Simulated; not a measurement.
# Na3BeSb: a trial structure relaxed, part 2 of 2

Where does this trial cell of Na3BeSb go when cell and atoms are let free?

DFT PBE, scalar-relativistic, plane waves, PAW. Earlier steps stand in the parts before.

### 4 Full relaxation

The end of the coarse run is made exact in the group found at a tolerance of 0.06 Å and reduced to its primitive cell.

Contents of input.yaml:

```yaml
crystal:
  lattice:
    - [5.2546611893, 0.0, 0.0]
    - [0.0, 5.2546611893, 0.0]
    - [0.0, 0.0, 5.2546611893]
  atoms:
    - { symbol: Na, position: [0.0, 0.5, 0.5] }
    - { symbol: Na, position: [0.5, 0.0, 0.5] }
    - { symbol: Na, position: [0.5, 0.5, 0.0] }
    - { symbol: Be, position: [0.5, 0.5, 0.5] }
    - { symbol: Sb, position: [0.0, 0.0, 0.0] }
basis:
  ecutwfc: 420
kpoints:
  mp_grid: { grid: [8, 8, 8] }
hamiltonian:
  xc: pbe
scf:
  occupations: { method: gaussian, width: 0.1 }
output:
  forces: true
  stress: true
  eigenvalues: true
relax:
  adjacent_minimum: "off"
  f_tol: 0.01
  max_steps: 80
  cell: { stress_tol: 0.05 }
```

Command:

```console
dft run input.yaml --threads 1 --pin off --max-ram 2048MiB --backend cpu --events-out ev --progress --plain --runs-dir out
```

The log of the run (excerpt; [...] marks lines left out):

```text
Warning: RAYON_NUM_THREADS=1 ignored (pool sized by the plan → 1); use --threads N
[...]
Pseudopotentials: kind: paw
Pseudopotential: Na, paw, valence charge 9, recommended cutoff 420 eV (normal), Na.paw
Pseudopotential: Be, paw, valence charge 2, recommended cutoff 420 eV (normal), Be.paw
Pseudopotential: Sb, paw, valence charge 15, recommended cutoff 420 eV (normal), Sb.paw
Functional definition: PBE
[...]
Crystal: 5 atoms, lattice volume = 145.089 Å³
[...]
  cell:  # Å, volume = 144.8012 Å³
    - [5.25118555492258, -1.283953296258157e-34, 0.0]
    - [-1.925929944387236e-34, 5.25118555492258, 0.0]
    - [0.0, 0.0, 5.25118555492258]
  atoms:
    - { symbol: Na, position: [8.423241580844546e-37, 0.5, 0.5] }
    - { symbol: Na, position: [0.5, 1.049922463334741e-37, 0.5] }
    - { symbol: Na, position: [0.5, 0.5, 4.533756091672707e-38] }
    - { symbol: Be, position: [0.5, 0.5, 0.5] }
    - { symbol: Sb, position: [-3.3883861316711814e-37, 8.113037216677477e-38, -3.8178998666717533e-38] }
```

Wall time 45 s (1 thread of Arm Neoverse N1, shared host); peak memory 0.43 GiB.

The steps of the relaxation:

| step | energy from step 1 (eV/cell) | largest force component (eV/Å) | pressure (GPa) | volume (Å³) |
| --- | --- | --- | --- | --- |
| 1 | 0.0000 | 0.0000 | -0.06 | 145.09 |
| 2 | -0.0001 | 0.0000 | -0.02 | 144.80 |
| 3 | -0.0001 | 0.0000 | -0.02 | 144.80 |

Step 1 is the start. Step 3 repeats the geometry before it on a plane-wave basis chosen anew for that cell, so its energy need not be comparable with the rows above.

|  | before | after | change |
| --- | --- | --- | --- |
| a (Å) | 5.255 | 5.251 | -0.1 % |
| b (Å) | 5.255 | 5.251 | -0.1 % |
| c (Å) | 5.255 | 5.251 | -0.1 % |
| volume (Å³/atom) | 29.02 | 28.96 | -0.2 % |
| shortest distance (Å) | 2.627 | 2.626 | -0.1 % |
| space group (0.01 Å) | Pm-3m | Pm-3m | same |

Forces and stress were held to the start's 48 operations: a distortion of lower symmetry was not tested.

### 5 Results

This closing draws on all 2 parts. Changes of volume or cell count from the first structure of part 1.

| quantity | value |
| --- | --- |
| symmetry at the end (tolerance 0.05 Å) | space group Pm-3m (No. 221) |
| conventional cell | a = 5.251 Å, b = 5.251 Å, c = 5.251 Å, α = 90.00°, β = 90.00°, γ = 90.00° |
| volume | 28.96 Å³/atom |
| energy over the elements | +0.50 eV/atom |
| gap on the mesh | none (metal) |

The space group Pm-3m (No. 221) is kept, and the volume per atom grows by 63.1 % from the first guess. With a positive formation energy it can't be a ground state. No finished test with a distortion of lower symmetry is shown, so the end may be a saddle point. The runs treat Sb without spin-orbit coupling.
